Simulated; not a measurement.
# LiBC3: candidate structures, part 4 of 4

Which of 2 starting structures gives the lowest energy for LiBC3? Each is relaxed alike.

DFT PBE, scalar-relativistic, plane waves, PAW.

## 7. The relaxation (candidate B)

input.yaml

```yaml
crystal:
  lattice:
    - [-1.5844392617, 1.5844392617, 3.255395483]
    - [1.5844392617, -1.5844392617, 3.255395483]
    - [1.5844392617, 1.5844392617, -3.255395483]
  atoms:
    - { symbol: Li, position: [0.1360764235, 0.1360764235, 0.0] }
    - { symbol: B, position: [0.5043659928, 0.5043659928, 0.0] }
    - { symbol: C, position: [0.8836750611, 0.3836750611, 0.5] }
    - { symbol: C, position: [0.3836750611, 0.8836750611, 0.5] }
    - { symbol: C, position: [0.7631074615, 0.7631074615, 0.0] }
basis:
  ecutwfc: 420
kpoints:
  mp_grid: { grid: [16, 16, 16] }
hamiltonian:
  xc: pbe
scf:
  occupations: { method: gaussian, width: 0.1 }
output:
  forces: true
  stress: true
  eigenvalues: true
relax:
  adjacent_minimum: "off"
  f_tol: 0.01
  max_steps: 80
  cell: { stress_tol: 0.05 }
```

Command:

```console
dft run input.yaml --threads 1 --pin off --max-ram 2560MiB --backend cpu --events-out ev --progress --plain --runs-dir out
```

Output:

```text
Warning: RAYON_NUM_THREADS=1 ignored (pool sized by the plan → 1); use --threads N
Engine: dft, aarch64-unknown-linux-gnu
Pseudopotentials: kind: paw
Pseudopotential: Li, paw, valence charge 3, recommended cutoff 420 eV (normal), Li.paw
Pseudopotential: B, paw, valence charge 3, recommended cutoff 420 eV (normal), B.paw
Pseudopotential: C, paw, valence charge 4, recommended cutoff 420 eV (normal), C.paw
Functional definition: PBE
  parameter kappa = 0.804
  parameter beta = 0.06672455060314922
  exchange = pbe_x(kappa = kappa, mu = beta*pi^2/3)
  correlation = pbe_c(beta = beta)
Crystal: 5 atoms, lattice volume = 32.690 Å³
Basis set: ecut = 420 eV, 639 PW (Γ), exchange–correlation on 54×54×54 points (8 copies of the dense FFT grid, shifted against one another)
Bands: 14, of which v1, the nominal top of the filled ones, is band 9 counted from 1 (8 counted from 0)
Symmetry: 8 space group operations
Space group: I4mm (ITA 107), of the structure as read, at distance tolerance 3.2e-5 Å
k-points: 349 of 4096 (time reversal used)
Non-local potential: Li, projectors of the file, l = 0: 3, l = 1: 2, l = 2: 1
Non-local potential: B, projectors of the file, l = 0: 2, l = 1: 2, l = 2: 1
Non-local potential: C, projectors of the file, l = 0: 2, l = 1: 2, l = 2: 1
PAW form: soft (Blöchl's): semilocal exchange-correlation on the pseudo side does not see the compensation charge
PAW one-centre angular grid: Li, 110 points (default); XC on 64 Gauss nodes
PAW one-centre angular grid: B, 110 points (default); XC on 64 Gauss nodes
PAW one-centre angular grid: C, 110 points (default); XC on 64 Gauss nodes
Initial density: superposition of atomic densities (neutral atoms: chi_scale 0, normalization atom), corrected by the library's trained network
Initial wavefunctions: pseudopotential atomic-orbital guess
Functional: x = pbe(κ = 0.804, μ = 0.2195149727645171), c = pbe(β = 0.06672455060314922)
SCF iter   1: F=—  HF=-1107.579254 eV  |F-HF|=—  |Δ(HF+E_count)|=         —  Δρ=7.61e-3  dr2=1.38e-2  ethr=1.77e-3  ⟨swp⟩=4.9  Hψ=26420  notcnv=0
preconditioner: auto → Kerker (q_TF=auto, 2.470 Å⁻¹)  [metal: Δε(μ)=0.009 eV  Ē_g=12.801 eV  σ=0.100 eV  W_gap=0.05  n_scr=10 (ndim 8)  ℏωp=26.0 eV  f_vac=0.000  D(μ)=0.96/eV (n_scr^D=10)]
SCF iter   2: F=—  HF=-1107.576748 eV  |F-HF|=—  |Δ(HF+E_count)|=   2.51e-3  Δρ=4.06e-3  dr2=4.26e-3  ethr=7.65e-5  ⟨swp⟩=1.0  Hψ=7678  notcnv=0
SCF iter   3: F=—  HF=-1107.576022 eV  |F-HF|=—  |Δ(HF+E_count)|=   7.26e-4  Δρ=8.22e-4  dr2=2.92e-4  ethr=2.37e-5  ⟨swp⟩=2.3  Hψ=7514  notcnv=0
SCF iter   4: F=—  HF=-1107.575988 eV  |F-HF|=—  |Δ(HF+E_count)|=   3.34e-5  Δρ=2.89e-4  dr2=2.88e-5  ethr=1.62e-6  ⟨swp⟩=2.3  Hψ=7843  notcnv=0
SCF iter   5: F=—  HF=-1107.575984 eV  |F-HF|=—  |Δ(HF+E_count)|=   3.88e-6  Δρ=5.35e-5  dr2=1.03e-6  ethr=1.60e-7  ⟨swp⟩=3.0  Hψ=7758  notcnv=0
SCF iter   6: F=-1107.575984 eV  HF=-1107.575984 eV  |F-HF|=9.49e-9  |Δ(HF+E_count)|=   5.70e-8  Δρ=1.27e-5  dr2=3.74e-8  ethr=5.56e-10  ⟨swp⟩=6.9  Hψ=22235  notcnv=0
SCF 1 converged in 6 iterations: F = -1107.575984 eV  dr2 = 3.74e-8
relax step   1: F+E_penalty+E_count = -1107.57598429 eV  Δ(F+E_penalty+E_count) = +0.000e0 eV  max|allowed force component| = 1.051e-1 eV/Å  Δτ_max = 0.0000 Å  P = +0.123 GPa  Ω = 32.690 Å³  (6 SCF iters, dr2 threshold 1.00e-7 eV, accepted)
Crystal: 5 atoms, lattice volume = 32.693 Å³
Initial density: handed on by an earlier stage of this run
Initial wavefunctions: those handed on with the density
iter 1 solved again at ethr=1.11e-7 eV; its pass at ethr=3.10e-3 eV (dr2=1.99e-5 eV) is discarded
SCF iter   1: F=—  HF=-1107.576284 eV  |F-HF|=—  |Δ(HF+E_count)|=         —  Δρ=3.11e-4  dr2=2.34e-5  ethr=1.11e-7  ⟨swp⟩=2.2  Hψ=30707  notcnv=0
preconditioner: auto → Kerker (q_TF=auto, 2.470 Å⁻¹)  [metal: Δε(μ)=0.012 eV  Ē_g=12.789 eV  σ=0.100 eV  W_gap=0.07  n_scr=10 (ndim 8)  ℏωp=26.0 eV  f_vac=0.000  D(μ)=0.95/eV (n_scr^D=10)]
SCF iter   2: F=—  HF=-1107.576276 eV  |F-HF|=—  |Δ(HF+E_count)|=   8.08e-6  Δρ=1.71e-4  dr2=6.10e-6  ethr=1.11e-7  ⟨swp⟩=1.8  Hψ=6455  notcnv=0
SCF iter   3: F=-1107.576274 eV  HF=-1107.576274 eV  |F-HF|=1.27e-7  |Δ(HF+E_count)|=   1.64e-6  Δρ=2.91e-5  dr2=2.57e-7  ethr=2.78e-9  ⟨swp⟩=3.0  Hψ=18743  notcnv=0
SCF 2 converged in 3 iterations: F = -1107.576274 eV  dr2 = 2.57e-7
relax step   2: F+E_penalty+E_count = -1107.57627379 eV  Δ(F+E_penalty+E_count) = -2.895e-4 eV  max|allowed force component| = 7.896e-2 eV/Å  Δτ_max = 0.0009 Å  P = +0.077 GPa  Ω = 32.693 Å³  energy of the carried Pulay correction = -9.131e-6 eV  (3 SCF iters, dr2 threshold 5.00e-7 eV, accepted)
Crystal: 5 atoms, lattice volume = 32.694 Å³
iter 1 solved again at ethr=3.45e-7 eV; its pass at ethr=3.10e-3 eV (dr2=6.21e-5 eV) is discarded
SCF iter   1: F=—  HF=-1107.576458 eV  |F-HF|=—  |Δ(HF+E_count)|=         —  Δρ=4.80e-4  dr2=6.84e-5  ethr=3.45e-7  ⟨swp⟩=1.6  Hψ=28814  notcnv=0
preconditioner: auto → Kerker (q_TF=auto, 2.470 Å⁻¹)  [metal: Δε(μ)=0.008 eV  Ē_g=12.784 eV  σ=0.100 eV  W_gap=0.05  n_scr=10 (ndim 8)  ℏωp=26.0 eV  f_vac=0.000  D(μ)=0.95/eV (n_scr^D=10)]
SCF iter   2: F=—  HF=-1107.576440 eV  |F-HF|=—  |Δ(HF+E_count)|=   1.77e-5  Δρ=2.65e-4  dr2=1.86e-5  ethr=3.45e-7  ⟨swp⟩=1.1  Hψ=5040  notcnv=0
SCF iter   3: F=—  HF=-1107.576433 eV  |F-HF|=—  |Δ(HF+E_count)|=   6.40e-6  Δρ=4.94e-5  dr2=1.08e-6  ethr=1.03e-7  ⟨swp⟩=2.6  Hψ=7046  notcnv=0
SCF iter   4: F=-1107.576433 eV  HF=-1107.576433 eV  |F-HF|=4.79e-9  |Δ(HF+E_count)|=   3.23e-7  Δρ=1.07e-5  dr2=3.00e-8  ethr=2.17e-9  ⟨swp⟩=5.0  Hψ=21334  notcnv=0
SCF 3 converged in 4 iterations: F = -1107.576433 eV  dr2 = 3.00e-8
relax step   3: F+E_penalty+E_count = -1107.57643309 eV  Δ(F+E_penalty+E_count) = -1.593e-4 eV  max|allowed force component| = 3.233e-3 eV/Å  Δτ_max = 0.0024 Å  P = +0.044 GPa  Ω = 32.694 Å³  energy of the carried Pulay correction = -1.378e-5 eV  (4 SCF iters, dr2 threshold 3.90e-7 eV, accepted)
Crystal: 5 atoms, lattice volume = 32.699 Å³
iter 1 solved again at ethr=1.90e-9 eV; its pass at ethr=3.10e-3 eV (dr2=3.42e-7 eV) is discarded
SCF iter   1: F=—  HF=-1107.576422 eV  |F-HF|=—  |Δ(HF+E_count)|=         —  Δρ=3.34e-5  dr2=3.42e-7  ethr=1.90e-9  ⟨swp⟩=1.0  Hψ=28178  notcnv=0
preconditioner: auto → Kerker (q_TF=auto, 2.470 Å⁻¹)  [metal: Δε(μ)=0.009 eV  Ē_g=12.783 eV  σ=0.100 eV  W_gap=0.05  n_scr=10 (ndim 8)  ℏωp=26.0 eV  f_vac=0.000  D(μ)=0.95/eV (n_scr^D=10)]
SCF iter   2: F=—  HF=-1107.576418 eV  |F-HF|=—  |Δ(HF+E_count)|=   3.81e-6  Δρ=2.00e-5  dr2=1.37e-7  ethr=1.90e-9  ⟨swp⟩=2.1  Hψ=7762  notcnv=0
SCF iter   3: F=-1107.576418 eV  HF=-1107.576418 eV  |F-HF|=6.55e-10  |Δ(HF+E_count)|=   4.22e-8  Δρ=3.38e-6  dr2=4.48e-9  ethr=4.19e-11  ⟨swp⟩=3.1  Hψ=19925  notcnv=0
SCF 4 converged in 3 iterations: F = -1107.576418 eV  dr2 = 4.48e-9
relax step   4: F+E_penalty+E_count = -1107.57641795 eV  Δ(F+E_penalty+E_count) = +1.515e-5 eV  max|allowed force component| = 2.286e-3 eV/Å  Δτ_max = 0.0001 Å  P = +0.011 GPa  Ω = 32.699 Å³  energy of the carried Pulay correction = -3.045e-5 eV  (3 SCF iters, dr2 threshold 7.55e-9 eV, accepted)
Initial wavefunctions: pseudopotential atomic-orbital guess (no wavefunctions were taken with the density)
iter 1 solved again at ethr=3.44e-8 eV; its pass at ethr=3.10e-3 eV (dr2=6.19e-6 eV) is discarded
SCF iter   1: F=—  HF=-1107.576433 eV  |F-HF|=—  |Δ(HF+E_count)|=         —  Δρ=1.10e-5  dr2=8.12e-9  ethr=3.44e-8  ⟨swp⟩=3.0  Hψ=37512  notcnv=0
SCF iter   2: F=—  HF=-1107.576429 eV  |F-HF|=—  |Δ(HF+E_count)|=   3.47e-6  Δρ=6.05e-6  dr2=3.27e-9  ethr=4.51e-11  ⟨swp⟩=2.3  Hψ=8234  notcnv=0
SCF iter   3: F=—  HF=-1107.576429 eV  |F-HF|=—  |Δ(HF+E_count)|=   5.65e-9  Δρ=9.31e-7  dr2=3.38e-10  ethr=1.82e-11  ⟨swp⟩=2.4  Hψ=8164  notcnv=0
SCF iter   4: F=-1107.576429 eV  HF=-1107.576429 eV  |F-HF|=4.77e-11  |Δ(HF+E_count)|=  2.96e-12  Δρ=5.16e-7  dr2=4.27e-11  ethr=1.00e-12  ⟨swp⟩=2.6  Hψ=17809  notcnv=0
SCF 5 converged in 4 iterations: F = -1107.576429 eV  dr2 = 4.27e-11
relax step   5: F+E_penalty+E_count = -1107.57642948 eV  Δ(F+E_penalty+E_count) = -1.153e-5 eV  max|allowed force component| = 2.256e-3 eV/Å  Δτ_max = 0.0000 Å  P = +0.009 GPa  Ω = 32.699 Å³  stress off target by 4.88e-2 GPa  SCF on the basis re-selected at this cell (its energy is not comparable with the rows above)  (4 SCF iters)
basis re-selected at this cell: Δ(F+E_penalty+E_count) = -1.153e-5 eV, ΔP = -0.002 GPa vs the last step (what re-selecting the basis moved, of the pressure what is left beyond the Pulay correction that the steps carried, after the strain that the cell walked since its last selection, with what the two solves' SCF thresholds leave and, on support functions, any second-order correction that the steps lacked; it is no measure of the basis error at this ecutwfc). This SCF's stress stands 4.88e-2 GPa from its target on what of the cell is left free (relax.cell.stress_tol is 5.00e-2 GPa) and its largest allowed force component is 2.26e-3 eV/Å (relax.f_tol is 1.00e-2 eV/Å): within both
SCF converged after 4 iterations
Free energy (F): -1107.576429 eV
Harris-Foulkes:  -1107.576429 eV  (|F-HF|=4.77e-11)
Internal energy: -1107.571695 eV  (E = F + TS)
E sigma→0 (E₀):  -1107.574062 eV
Entropy (-TS):   -0.004734 eV (-0.947 meV/atom)
Fermi energy:    11.218018 eV
--- Per-component energies (eV) ---
  E_band       = -20.485808
  E_kinetic    = 333.112881
  E_local      = -288.931494  (includes V_loc(G=0)·N_el)
  E_nonlocal   = 59.410518
  E_hartree    = 69.777572
  E_xc         = -187.637513
  E_vxc        = -231.604858  (∫ρ·V_xc dr)
  E_paw        = -394.656036  (= ΣΔE_a)
  E_vpaw       = -32.028036  (= ΣTr[D̂ρ^β])
  E_aug_tail   = 0.000022  (compensation charges beyond the density's cutoff)
  E_ewald      = -698.647646
  E_smearing   = -0.004734  (= −TS)
  E_closure    = 0.000000  (closes the sum)
  Σ components = -1107.576429   (vs F -1107.576429, Δ=0.00e0)
--- Forces (eV/Å), atoms counted from 1 ---
  atom   1  Li     0.00000000     0.00000000    -0.00225575
  atom   2  B     -0.00000000     0.00000000    -0.00051753
  atom   3  C     -0.00000000    -0.00000000     0.00148595
  atom   4  C      0.00000000    -0.00000000     0.00148595
  atom   5  C      0.00000000     0.00000000    -0.00019669
  max |Σ_I F_I| component: 1.93e-6 eV/Å
--- Stress (GPa, compression-positive) ---
       -0.011254       0.000000      -0.000000
        0.000000      -0.011254       0.000000
       -0.000000       0.000000       0.048790
  P = ⅓ Tr σ = 0.0088 GPa (0.088 kbar)
--- Band table (eV; the first three rows and the last of 349) ---
  k-point 0: bands = ["-35.7441", "-7.7614", "2.8722", "3.6362", "3.6362", "4.4572", "5.0787", "8.7192", "8.7192", "9.7560", "10.2540", "14.8690", "14.8690", "18.5461"]
  k-point 1: bands = ["-35.7436", "-7.6757", "2.6268", "2.9158", "3.5914", "4.5642", "5.9257", "8.1490", "8.4947", "10.1631", "10.7728", "14.5715", "15.1410", "18.7425"]
  k-point 2: bands = ["-35.7421", "-7.4189", "1.8950", "2.0101", "3.5467", "4.8135", "6.9104", "7.6354", "7.7847", "11.2339", "11.5763", "14.1076", "15.9002", "19.1230"]
  k-point 348: bands = ["-35.7413", "-6.8971", "-1.8124", "2.6304", "2.6304", "4.3774", "9.2034", "10.8908", "10.9032", "10.9032", "12.2738", "17.7193", "17.7193", "19.4161"]
--- Relaxed structure (4 steps of the walk, 4 accepted, 1 SCFs on fresh bases) ---
  F+E_penalty+E_count = -1107.57642948 eV   max|allowed force component| = 2.256e-3 eV/Å   (the final SCF, on the basis selected at the relaxed cell)
  cell:  # Å, volume = 32.6987 Å³
    - [-1.5858791928822564, 1.5858791928822564, 3.2503510969959195]
    - [1.5858791928822564, -1.5858791928822564, 3.2503510969959195]
    - [1.5858791928822564, 1.5858791928822564, -3.2503510969959195]
  atoms:
    - { symbol: Li, position: [0.135904037488972, 0.135904037488972, 1.1970472815109203e-34] }
    - { symbol: B, position: [0.5048678899605137, 0.5048678899605137, 4.654901373119408e-34] }
    - { symbol: C, position: [0.8836399039428275, 0.38363990394282743, 0.49999999999999994] }
    - { symbol: C, position: [0.38363990394282743, 0.8836399039428275, 0.49999999999999994] }
    - { symbol: C, position: [0.7628482646648591, 0.7628482646648591, 1.2101414349912017e-33] }
```

It took 90 s on 1 thread of Arm Neoverse V1, shared host; peak memory 0.5 GiB.

Step by step:

```csv
step,E - E(step 1) (eV/cell),largest force component (eV/Å),pressure (GPa),volume (Å³)
1,0.0000,0.1051,0.12,32.69
2,-0.0003,0.0790,0.08,32.69
3,-0.0004,0.0032,0.04,32.69
4,-0.0004,0.0023,0.01,32.70
5,-0.0004,0.0023,0.01,32.70
```

Step 1 is the start. Step 5 repeats the geometry before it on a plane-wave basis chosen anew for that cell, so its energy need not be comparable with the rows above.

Lengths and angles in the start's conventional setting:

|  | before | after | change |
| --- | --- | --- | --- |
| a (Å) | 3.169 | 3.172 | +0.1 % |
| b (Å) | 3.169 | 3.172 | +0.1 % |
| c (Å) | 6.511 | 6.501 | -0.2 % |
| volume (Å³/atom) | 6.54 | 6.54 | 0.0 % |
| shortest distance (Å) | 1.685 | 1.677 | -0.4 % |
| space group (0.01 Å) | I4mm | I4mm | same |

The run keeps the 8 symmetry operations of the start, so it could not have lowered the symmetry.

## 8. Variant: ecutrho_ratio 9, scf.algorithm density_mixing

input.yaml

```yaml
crystal:
  lattice:
    - [-1.5858791929, 1.5858791929, 3.250351097]
    - [1.5858791929, -1.5858791929, 3.250351097]
    - [1.5858791929, 1.5858791929, -3.250351097]
  atoms:
    - { symbol: Li, position: [0.1359040375, 0.1359040375, 0.0] }
    - { symbol: B, position: [0.50486789, 0.50486789, 0.0] }
    - { symbol: C, position: [0.8836399039, 0.3836399039, 0.5] }
    - { symbol: C, position: [0.3836399039, 0.8836399039, 0.5] }
    - { symbol: C, position: [0.7628482647, 0.7628482647, 0.0] }
basis:
  ecutwfc: 420
  ecutrho_ratio: 9
kpoints:
  mp_grid: { grid: [16, 16, 16] }
hamiltonian:
  xc: pbe
scf:
  occupations: { method: gaussian, width: 0.1 }
  algorithm: density_mixing
output:
  forces: true
  eigenvalues: true
  stress: true
```

Command:

```console
dft run input.yaml --threads 1 --pin off --max-ram 2560MiB --backend cpu --events-out ev --progress --plain --runs-dir out
```

Output, cut to the lines that bear on the results:

```text
Warning: RAYON_NUM_THREADS=1 ignored (pool sized by the plan → 1); use --threads N
[...]
[... 5 set-up lines as earlier in the session ...]
[...]
Crystal: 5 atoms, lattice volume = 32.699 Å³
[...]
  atom   4  C      0.00000000    -0.00000000     0.00146818
  atom   5  C     -0.00000000     0.00000000    -0.00016536
[...]
--- Stress (GPa, compression-positive) ---
       -0.011410       0.000000       0.000000
        0.000000      -0.011410      -0.000000
        0.000000      -0.000000       0.048574
  P = ⅓ Tr σ = 0.0086 GPa (0.086 kbar)
--- Band table (eV; the first three rows and the last of 349) ---
  k-point 0: bands = ["-35.7437", "-7.7615", "2.8722", "3.6362", "3.6362", "4.4572", "5.0786", "8.7192", "8.7192", "9.7560", "10.2540", "14.8690", "14.8690", "18.5461"]
[...]
```

It took 16 s on 1 thread of Arm Neoverse V1, shared host; peak memory 0.52 GiB.

```csv
run,ending,energy change,pressure (GPa),gap (eV),force (eV/Å),cycles,time
step 7,converged,0,0.0,0.00,0.00,-,90 s
variant,converged,0.0 meV/atom,0.0,0.00,0.00,6,16 s
```

Changing the numerical grids and solver hardly moves the energy: 0.0 meV/atom.

## 9. What came out

The summary covers parts 1 to 4.

Formation energies count from the elements, computed with the same settings in runs not shown here.

Rows marked E are candidates relaxed earlier by the same steps.

```
candidate                                      start  space group at the end  atoms  volume (Å³/atom)  energy above the lowest (meV/atom)  gap on the mesh (eV)  formation energy (eV/atom)
       E2                         from a rattle test                      P1      5              7.43                                 0.0                  0.22                      +0.384
        B               LaGa3Cu type (I4mm, No. 107)                    I4mm      5              6.54                               788.0                  0.00                      +1.172
       E1  tetragonal perovskite type (P4mm, No. 99)                    P4mm      5              7.05                              1398.1                  0.00                      +1.782
        A     cubic perovskite type (Pm-3m, No. 221)                   Pm-3m      5              8.04                              1689.4                  0.00                      +2.073
```

**Reading.** E2 (P1) is lowest, 788 meV/atom under B. Other structures, not tried here, may lie lower. The lowest formation energy here, +0.38 eV/atom, is positive, so the elements lie lower than the structures tried; another structure of the compound can lie lower.
